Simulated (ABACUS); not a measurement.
# RaF2 under changes of volume

One of the cells (21.950 Å³/atom); the others are scaled copies at fixed shape and fractional positions:

```
CELL_PARAMETERS angstrom
0.00000 3.20509 3.20509
3.20509 0.00000 3.20509
3.20509 3.20509 0.00000
ATOMIC_POSITIONS crystal
Ra 0.00000 0.00000 0.00000
F 0.75000 0.75000 0.75000
F 0.25000 0.25000 0.25000
```

```yaml
Program: ABACUS 3.10.1
Functional: PBE
Potentials_or_basis: PseudoDojo NC SR 0.4.1 PBE standard, unnamed-code NC actinides
Cutoff: 1143 eV
Density_cutoff: 4572 eV
Basis: plane waves
k_mesh: 7 × 7 × 7
Occupations: fermi-dirac, width 0.05 eV
Spin: no spin polarisation
```

```tsv
volume (Å³/atom)	energy over the lowest point (meV/atom)	pressure (GPa)	gap on the mesh (eV)
20.659	19.52	4.3	6.25
21.089	9.81	2.9	6.18
21.519	3.56	1.7	6.11
21.950	?	?	?
22.380	0.00	-0.3	5.96
22.810	2.07	-1.2	5.89
```

What does the run at 21.950 Å³/atom give?

Energy over the lowest point 0.40 meV/atom; pressure 0.6 GPa; gap on the mesh 6.03 eV.

Worked out: A Birch-Murnaghan fit of order 3 (a polynomial in V^(-2/3)) to the other rows has its minimum at 22.23 Å³/atom with B0 = V·E''(V) = 49 GPa and B' = 4.8. It gives 0.40 meV/atom at 21.950 Å³/atom, against the run's 0.40, and -dE/dV = 0.6 GPa, against 0.6. A straight line through the other rows of the gap, of slope -3.66 eV per unit of ln V, gives 6.03 eV, against the run's 6.03.

Energies are extrapolated to zero smearing.

Caveats: spin-orbit coupling is left out, which moves the levels of the heavy elements; an odd mesh through Γ misses points on the zone boundary, where band edges often lie.

Cost: 6 timed runs behind this (PBE equation of state; inputs of 3 atoms) took 9.7 to 14 s of wall time each (median 11 s), on 4 MPI ranks of Intel Xeon 6975P-C (Granite Rapids). Launch command: `OMP_NUM_THREADS=1 mpirun -np 4 abacus > log`. The hosts were shared with other jobs.
